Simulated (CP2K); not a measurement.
**InH2Cl (SMILES [Cl][InH2]): PM6**

What is the energy change on altering one bond length of InH2Cl at PM6? 

Program for the calculation: CP2K 2026.2.

3 further runs of the same task are left out: 1 that didn't finish, 2 set aside as unsound or not needed.

### 1 The system as given

The species is InH2Cl (4 atoms), meant as a singlet with charge 0. SMILES: `[Cl][InH2]`. Geometry: a GFN2-xTB relaxation, a rough one for these elements and not checked as a minimum.

Bond lengths: Cl1–In2 2.279 Å, In2–H3 1.712 Å, In2–H4 1.712 Å. Angles: Cl1–In2–H3 120.1°, Cl1–In2–H4 120.4°, H3–In2–H4 119.5°.

### 2 A single-point energy at PM6

Contents of run.inp:

```
&FORCE_EVAL
    METHOD QS
    &DFT
        CHARGE 0
        MULTIPLICITY 1
        &QS
            METHOD PM6
            EPS_DEFAULT 1.0E-10
            &SE
                &COULOMB
                    CUTOFF [angstrom] 50
                    RC_RANGE [angstrom] 0
                &END COULOMB
                &EXCHANGE
                    CUTOFF [angstrom] 50
                    RC_RANGE [angstrom] 0
                &END EXCHANGE
            &END SE
        &END QS
        # cluster boundary conditions
        &POISSON
            PERIODIC NONE
            POISSON_SOLVER ANALYTIC
        &END POISSON
        &SCF
            SCF_GUESS ATOMIC
            EPS_SCF 1.0E-06
            MAX_SCF 30
            &OT ON
                MINIMIZER CG
                PRECONDITIONER FULL_SINGLE_INVERSE
            &END OT
            &OUTER_SCF
                EPS_SCF 1.0E-06
                MAX_SCF 8
            &END OUTER_SCF
        &END SCF
        # extra output
        &PRINT
            &MOMENTS
                PERIODIC F
                REFERENCE COM
                MAX_MOMENT 1
            &END MOMENTS
            &MO_CUBES
                NLUMO 3
                NHOMO -1
                WRITE_CUBE F
            &END MO_CUBES
            &HIRSHFELD OFF
            &END HIRSHFELD
        &END PRINT
    &END DFT
    # structure
    &SUBSYS
        &CELL
            ABC [angstrom] 18.9 18.8 17.8
            PERIODIC NONE
        &END CELL
        &COORD
            UNIT bohr
            Cl    -3.3748052     1.2807997    -1.8262691
            In     0.2200775    -0.0809937     0.1167095
            H      1.0182033    -3.2155580     0.0435582
            H      2.1365244     2.0157520     1.6660014
        &END COORD
        &TOPOLOGY
            &CENTER_COORDINATES
            &END CENTER_COORDINATES
        &END TOPOLOGY
    &END SUBSYS
&END FORCE_EVAL
&GLOBAL
    PROJECT_NAME run
    RUN_TYPE ENERGY
    PRINT_LEVEL MEDIUM
&END GLOBAL
```

Launch:

```sh
OMP_NUM_THREADS=1 cp2k.psmp -i run.inp -o run.out
```

The program printed:

```text
CP2K| version string:                                       CP2K version 2026.2
[...]
 GLOBAL| Method name                                                        CP2K
[...]
 GLOBAL| Run type                                                         ENERGY
[...]
                             - Atoms:                                          4
[...]
                             - Spherical basis functions:                     15
[...]
 Number of electrons:                                                         12
[...]
     1 OT CG       0.80E-01    0.0     0.43814219       -10.9960027648 -1.10E+01
[...]
     1 OT CG       0.80E-01    0.0     0.00000077       -12.3064378819 -1.13E-12
  *** SCF run converged in     1 steps ***
  Core-core repulsion energy [eV]:                            223.79612972335735
  Core Hamiltonian energy [eV]:                              -526.30712094193564
  Two-electron integral energy [eV]:                          -64.72842778541404
  Electronic energy [eV]:                                    -558.67133483464261
  Total energy [eV]:                                         -334.87520511128537
  Atomic reference energy [eV]:                               336.30070288905580
  Heat of formation [kcal/mol]:                                32.87276229304342
[...]
 SE_DIPOLE| Moment [Debye]         -2.92785376       1.10575107      -1.57958427
 SE_DIPOLE| Derivative [a.u.]       0.00000000       0.00000000       0.00000000
 *** WARNING in qs_scf_post_se.F:140 :: Printing of MO cube files not ***
 *** implemented for Semi-Empirical method.                           ***
 ENERGY| Total FORCE_EVAL ( QS ) energy [hartree]            -12.306437881901427
[...]
```

Run time: 1.1 s. Hardware: 1 thread of Intel Xeon 6975P-C (Granite Rapids), shared host; peak memory 0.19 GiB.

### 3 The distorted shape, same level

Contents of run.inp:

```
&global
    project_name run
    run_type ENERGY
    print_level MEDIUM
&end global

&force_eval
    method Quickstep
    &dft
        &qs
            method PM6
            eps_default 1.0E-10
            &se
                &coulomb
                    cutoff [angstrom] 50
                    rc_range [angstrom] 0
                &end coulomb
                &exchange
                    cutoff [angstrom] 50
                    rc_range [angstrom] 0
                &end exchange
            &end se
        &end qs
        &poisson
            periodic NONE
            poisson_solver ANALYTIC
        &end poisson
        ! SCF settings
        &scf
            scf_guess ATOMIC
            eps_scf 1.0E-06
            max_scf 30
            &ot
                minimizer CG
                preconditioner FULL_SINGLE_INVERSE
            &end ot
            &outer_scf
                eps_scf 1.0E-06
                max_scf 8
            &end outer_scf
        &end scf
        ! extra output
        &print
            &moments
                periodic F
                reference COM
                max_moment 1
            &end moments
            &mo_cubes
                nlumo 3
                nhomo -1
                write_cube F
            &end mo_cubes
            &hirshfeld OFF
            &end hirshfeld
        &end print
    &end dft
    ! structure
    &subsys
        &cell
            abc 18.9 19.1 17.8
            periodic NONE
        &end cell
        &coord
            UNIT bohr
            Cl    -3.5344190     1.9076691    -1.8116408
            In     0.0604637     0.5458757     0.1313379
            H      1.0182033    -3.2155580     0.0435582
            H      1.9769105     2.6426214     1.6806298
        &end coord
        &topology
            &center_coordinates
            &end center_coordinates
        &end topology
    &end subsys
&end force_eval
```

Launch:

```sh
OMP_NUM_THREADS=1 cp2k.psmp -i run.inp > run.out 2>&1
```

The program printed:

```text
CP2K| version string:                                       CP2K version 2026.2
[...]
 GLOBAL| Method name                                                        CP2K
[...]
 GLOBAL| Run type                                                         ENERGY
[...]
                             - Atoms:                                          4
[...]
                             - Spherical basis functions:                     15
[...]
 Number of electrons:                                                         12
[...]
     1 OT CG       0.80E-01    0.0     0.43286077       -11.0586988130 -1.11E+01
[...]
    26 OT CG       0.14E+00    0.0     0.00000092       -12.2993204923 -1.87E-11
  *** SCF run converged in    26 steps ***
  Core-core repulsion energy [eV]:                            216.78033705225502
  Core Hamiltonian energy [eV]:                              -525.11817648544036
  Two-electron integral energy [eV]:                          -52.68738331540971
  Electronic energy [eV]:                                    -551.46186814314524
  Total energy [eV]:                                         -334.68153109089019
  Atomic reference energy [eV]:                               336.30070288905580
  Heat of formation [kcal/mol]:                                37.33899165802056
[...]
 SE_DIPOLE| Moment [Debye]         -3.07349980       1.34339404      -1.62635370
 SE_DIPOLE| Derivative [a.u.]       0.00000000       0.00000000       0.00000000
 *** WARNING in qs_scf_post_se.F:140 :: Printing of MO cube files not ***
 *** implemented for Semi-Empirical method.                           ***
 ENERGY| Total FORCE_EVAL ( QS ) energy [hartree]            -12.299320492303893
[...]
```

It took 1.1 s on 1 thread of Intel Xeon 6975P-C (Granite Rapids), shared host; peak memory 0.19 GiB.

### 4 Summary of results

Level: PM6.

| quantity | value |
| --- | --- |
| first shape: total energy | -12.30644 Eh |
| first shape: dipole moment | 3.51 D |
| first shape: heat of formation | 32.9 kcal/mol |
| distorted shape: total energy | -12.29932 Eh |
| distorted shape: dipole moment | 3.73 D |
| distorted shape: heat of formation | 37.3 kcal/mol |
| energy change with the In2–H3 bond stretched from 1.712 to 2.054 Å | 0.194 eV |

**Reading.** With the In2–H3 bond stretched from 1.712 to 2.054 Å the energy rises by 0.19 eV (18.7 kJ/mol). The first shape isn't relaxed at this level, so the change isn't measured from a minimum.
